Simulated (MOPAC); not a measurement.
**Si2H4BrClO (SMILES O[Si]([SiH3])(Cl)Br): PM7-HH**

Aim: the adiabatic ionisation energy of Si2H4BrClO at PM7-HH, from 2 runs. 

The results are computed with MOPAC 23.2.5.

9 further runs of the same task are left out: 9 set aside as unsound or not needed.

**1. The molecule**

The species is Si2H4BrClO (9 atoms), meant as a singlet with charge 0. SMILES: `O[Si]([SiH3])(Cl)Br`. All atoms were displaced at random from a relaxed shape. The run starts from this shape.

Bond lengths: O1–Si2 1.640 Å, Si2–Si3 2.347 Å, Si2–Cl4 2.055 Å, Si2–Br5 2.217 Å, O1–H6 0.972 Å, Si3–H7 1.463 Å, Si3–H8 1.470 Å, Si3–H9 1.457 Å. Some angles: O1–Si2–Si3 108.8°, O1–Si2–Cl4 110.0°, O1–Si2–Br5 109.4°, Si3–Si2–Cl4 111.6°, Si3–Si2–Br5 110.7°, Cl4–Si2–Br5 106.3°, Si2–O1–H6 118.6°, Si2–Si3–H7 106.4°, Si2–Si3–H8 107.7°, Si2–Si3–H9 108.8°.

**2. A structure relaxation at PM7-HH**

File input.mop:

```
PM7-HH GNORM=0.01 DISP GRADIENTS EF MULLIK CHARGE=0 CYCLES=300 THREADS=1 AUX(PRECISION=6)
optimise of BrClH4OSi2
O[Si]([SiH3])(Cl)Br
O -1.875217 1 -0.463214 1 0.154831 1
Si -0.492938 1 0.342649 1 0.516279 1
Si 1.242118 1 -0.490630 1 -0.827340 1
Cl -0.064875 1 0.140724 1 2.516142 1
Br -0.787789 1 2.510746 1 0.158091 1
H -2.699850 1 -0.192288 1 0.591613 1
H 2.449676 1 0.239846 1 -0.442776 1
H 1.387637 1 -1.923175 1 -0.531777 1
H 0.901963 1 -0.266024 1 -2.225684 1
```

Run with:

```sh
$ mopac input.mop
```

input.out:

```text
MOPAC v23.2.5
PM7-HH CALCULATION RESULTS
[...]
 *  GNORM      - EXIT WHEN GRADIENT NORM DROPS BELOW 0.010
[...]
           Empirical Formula: H4 O Si2 Cl Br  =     9 atoms
      MOLECULAR POINT GROUP   :   C1
[...]
 CYCLE:     1 TIME:   0.004 TIME LEFT:  2.00D  GRAD.:    65.332 HEAT: -129.4171
[...]
 CYCLE:    66 TIME:   0.004 TIME LEFT:  2.00D  GRAD.:     0.010 HEAT: -134.6993
[...]
     SCF FIELD WAS ACHIEVED
[...]
                              SUM =       -134.69925 KCAL/MOL = FINAL HEAT OF FORMATION
          TOTAL ENERGY            =      -1045.00489 EV
          ELECTRONIC ENERGY       =      -3036.55608 EV
          CORE-CORE REPULSION     =       1991.55118 EV
          COSMO AREA              =        157.32 SQUARE ANGSTROMS
          COSMO VOLUME            =        158.30 CUBIC ANGSTROMS
          GRADIENT NORM           =          0.00952          =       0.00317 PER ATOM
          IONIZATION POTENTIAL    =         10.446307 EV
          HOMO LUMO ENERGIES (EV) =        -10.446 -0.933
          NO. OF FILLED LEVELS    =         16
          MOLECULAR WEIGHT        =        191.5590         POINT GROUP:  C1
[...]
                             CARTESIAN COORDINATES
   1    O       -1.843595472    -0.438454185     0.158716723
   2   Si       -0.525906780     0.346919772     0.509333535
   3   Si        1.142411686    -0.425005996    -0.717836344
   4   Cl        0.000599505     0.082885551     2.449872341
   5   Br       -0.750250740     2.498740279     0.120992124
   6    H       -2.726765745    -0.361375098     0.549139077
   7    H        2.373803747     0.298539698    -0.379045337
   8    H        1.362572227    -1.852278677    -0.462743786
   9    H        0.881635913    -0.244205154    -2.149478905
           Empirical Formula: H4 O Si2 Cl Br  =     9 atoms
      MOLECULAR POINT GROUP   :   C1
[...]
              NET ATOMIC CHARGES AND DIPOLE CONTRIBUTIONS
  ATOM NO.   TYPE          CHARGE      No. of ELECS.   s-Pop       p-Pop       d-Pop
    1          O          -0.627057        6.6271     1.68302     4.94404
    2         Si           0.310821        3.6892     0.80144     2.57568     0.31205
    3         Si           0.029068        3.9709     0.91003     2.96291     0.09799
    4         Cl          -0.161795        7.1618     1.97986     5.17782     0.00411
    5         Br          -0.087685        7.0877     1.90140     5.18398     0.00231
    6          H           0.396641        0.6034     0.60336
    7          H           0.044042        0.9560     0.95596
    8          H           0.049435        0.9506     0.95056
    9          H           0.046530        0.9535     0.95347
 DIPOLE           X         Y         Z       TOTAL
 POINT-CHG.     1.070    -0.457    -1.397     1.818
 HYBRID        -1.721    -0.000     0.728     1.869
 SUM           -0.650    -0.458    -0.669     1.039
[...]
 * JOB ENDED NORMALLY *
[...]
```

Wall time 0.26 s (1 thread of Intel Xeon 6975P-C (Granite Rapids), shared host).

The path in brief:

| step | energy from the first frame kept (eV) | largest force (eV/Å) |
| --- | --- | --- |
| 0 | 0.0000 | 1.8430 |
| 3 | -0.1773 | 0.7231 |
| 6 | -0.2082 | 0.1445 |
| 9 | -0.2219 | 0.1130 |
| 12 | -0.2274 | 0.0419 |
| 15 | -0.2283 | 0.0230 |
| 18 | -0.2287 | 0.0231 |
| 21 | -0.2289 | 0.0121 |
| 24 | -0.2290 | 0.0113 |
| 27 | -0.2290 | 0.0034 |
| 30 | -0.2290 | 0.0026 |
| 33 | -0.2290 | 0.0019 |
| 36 | -0.2290 | 0.0017 |
| 39 | -0.2290 | 0.0008 |
| 42 | -0.2290 | 0.0007 |
| 45 | -0.2290 | 0.0016 |
| 48 | -0.2291 | 0.0024 |
| 51 | -0.2290 | 0.0031 |
| 54 | -0.2291 | 0.0013 |
| 57 | -0.2291 | 0.0003 |
| 60 | -0.2291 | 0.0003 |
| 63 | -0.2291 | 0.0005 |
| 65 | -0.2291 | 0.0002 |

After the run. Bond lengths: O1–Si2 1.574 Å, Si2–Si3 2.210 Å, Si2–Cl4 2.028 Å, Si2–Br5 2.198 Å, O1–H6 0.969 Å, Si3–H7 1.468 Å, Si3–H8 1.467 Å, Si3–H9 1.466 Å. Some angles: O1–Si2–Si3 109.5°, O1–Si2–Cl4 111.4°, O1–Si2–Br5 111.3°, Si3–Si2–Cl4 106.8°, Si3–Si2–Br5 108.7°, Cl4–Si2–Br5 108.8°, Si2–O1–H6 129.3°, Si2–Si3–H7 109.4°, Si2–Si3–H8 110.9°, Si2–Si3–H9 111.4°.

**3. The doublet cation: a structure relaxation at PM7-HH**

File job.mop:

```
GNORM=0.05 CYCLES=300 CHARGE=1 DISP PM7-HH AUX(PRECISION=6) THREADS=1
BrClH4OSi2, PM7-HH

O -1.843595 1 -0.438454 1 0.158717 1
Si -0.525907 1 0.346920 1 0.509334 1
Si 1.142412 1 -0.425006 1 -0.717836 1
Cl 0.000600 1 0.082886 1 2.449872 1
Br -0.750251 1 2.498740 1 0.120992 1
H -2.726766 1 -0.361375 1 0.549139 1
H 2.373804 1 0.298540 1 -0.379045 1
H 1.362572 1 -1.852279 1 -0.462744 1
H 0.881636 1 -0.244205 1 -2.149479 1
```

Run with:

```sh
$ mopac job.mop
```

job.out, shortened:

```text
MOPAC v23.2.5
PM7-HH CALCULATION RESULTS
[...]
 *  GNORM      - EXIT WHEN GRADIENT NORM DROPS BELOW 0.050
[...]
           Empirical Formula: H4 O Si2 Cl Br  =     9 atoms
      MOLECULAR POINT GROUP   :   C1
[...]
 CYCLE:     1 TIME:   0.102 TIME LEFT:  2.00D  GRAD.:    50.634 HEAT:  97.06242
[...]
 CYCLE:    81 TIME:   0.004 TIME LEFT:  2.00D  GRAD.:     0.038 HEAT:  88.36559
[...]
     SCF FIELD WAS ACHIEVED
[...]
                              SUM =         88.36559 KCAL/MOL = FINAL HEAT OF FORMATION
          TOTAL ENERGY            =      -1035.33202 EV
          ELECTRONIC ENERGY       =      -3037.24279 EV
          CORE-CORE REPULSION     =       2001.91077 EV
          COSMO AREA              =        156.45 SQUARE ANGSTROMS
          COSMO VOLUME            =        157.88 CUBIC ANGSTROMS
          GRADIENT NORM           =          0.03795          =       0.01265 PER ATOM
          IONIZATION POTENTIAL    =         14.503124 EV
          ALPHA SOMO LUMO (EV)    =        -14.503 -6.317
          BETA  SOMO LUMO (EV)    =        -15.313 -8.622
          NO. OF ALPHA ELECTRONS  =         16
          NO. OF BETA  ELECTRONS  =         15
          MOLECULAR WEIGHT        =        191.5590         POINT GROUP:  C1
[...]
                             CARTESIAN COORDINATES
[...]
              NET ATOMIC CHARGES AND DIPOLE CONTRIBUTIONS
  ATOM NO.   TYPE          CHARGE      No. of ELECS.   s-Pop       p-Pop       d-Pop
    1          O          -0.619919        6.6199     1.62166     4.99826
    2         Si           0.315696        3.6843     0.74642     2.57553     0.36235
    3         Si           0.195673        3.8043     0.97894     2.72659     0.09881
    4         Cl           0.057305        6.9427     1.97846     4.96004     0.00420
    5         Br           0.313067        6.6869     1.87192     4.81181     0.00320
    6          H           0.478823        0.5212     0.52118
    7          H           0.081549        0.9185     0.91845
    8          H           0.095421        0.9046     0.90458
    9          H           0.082385        0.9176     0.91762
 DIPOLE           X         Y         Z       TOTAL
 POINT-CHG.     1.998    -2.591    -2.120     3.899
 HYBRID        -1.829    -0.436     0.505     1.947
 SUM            0.169    -3.028    -1.615     3.436
[...]
                    (S**2)  =    0.757886
[...]
 * JOB ENDED NORMALLY *
[...]
```

It took 0.6 s on 1 thread of Intel Xeon 6975P-C (Granite Rapids), shared host.

The path in brief:

| step | energy from the first frame kept (eV) | largest force (eV/Å) |
| --- | --- | --- |
| 0 | 0.0000 | 1.5797 |
| 4 | -0.1200 | 0.4489 |
| 8 | -0.2038 | 0.5768 |
| 12 | -0.2811 | 0.3884 |
| 16 | -0.3462 | 0.4595 |
| 20 | -0.3619 | 0.0954 |
| 24 | -0.3708 | 0.6328 |
| 28 | -0.3740 | 0.0877 |
| 32 | -0.3748 | 0.1183 |
| 36 | -0.3757 | 0.0178 |
| 40 | -0.3759 | 0.0598 |
| 44 | -0.3761 | 0.0193 |
| 48 | -0.3763 | 0.0208 |
| 52 | -0.3766 | 0.0546 |
| 56 | -0.3769 | 0.0167 |
| 60 | -0.3770 | 0.0065 |
| 64 | -0.3771 | 0.0082 |
| 68 | -0.3771 | 0.0149 |
| 72 | -0.3766 | 0.1236 |
| 76 | -0.3771 | 0.0146 |
| 80 | -0.3771 | 0.0011 |

After the run. Bond lengths: O1–Si2 1.503 Å, Si2–Si3 2.428 Å, Si2–Cl4 1.970 Å, Si2–Br5 2.134 Å, O1–H6 1.021 Å, Si3–H7 1.464 Å, Si3–H8 1.470 Å, Si3–H9 1.463 Å. Some angles: O1–Si2–Si3 109.8°, O1–Si2–Cl4 119.5°, O1–Si2–Br5 113.9°, Si3–Si2–Cl4 99.3°, Si3–Si2–Br5 90.3°, Cl4–Si2–Br5 117.9°, Si2–O1–H6 153.5°, Si2–Si3–H7 108.2°, Si2–Si3–H8 95.7°, Si2–Si3–H9 111.1°.

**4. What came out**

At PM7-HH:

| quantity | value |
| --- | --- |
| run 1, PM7-HH: total energy at the end | -38.40322 Eh |
| run 1, PM7-HH: dipole moment | 1.04 D |
| run 1, PM7-HH: HOMO energy | -10.45 eV |
| run 1, PM7-HH: LUMO energy | -0.93 eV |
| run 1, PM7-HH: HOMO–LUMO gap | 9.51 eV |
| run 1, PM7-HH: dispersion energy | -2.37 kJ/mol |
| run 1, PM7-HH: heat of formation | -134.7 kcal/mol |
| doublet cation: total energy at the end | -38.04775 Eh |
| doublet cation: HOMO energy (over α and β) | -14.50 eV |
| doublet cation: LUMO energy (over α and β) | -8.62 eV |
| doublet cation: dispersion energy | -2.38 kJ/mol |
| doublet cation: heat of formation | 88.4 kcal/mol |
| doublet cation: ⟨S²⟩ | 0.758 |
| adiabatic ionisation energy (to the doublet cation, no zero-point term) | 9.673 eV |

In words: The adiabatic ionisation energy (to the doublet cation, no zero-point term) is 9.67 eV (933 kJ/mol). The optimisation (run 1, PM7-HH) took 65 steps and changed the energy by -0.229 eV. The optimisation (doublet cation) took 80 steps and changed the energy by -0.377 eV.
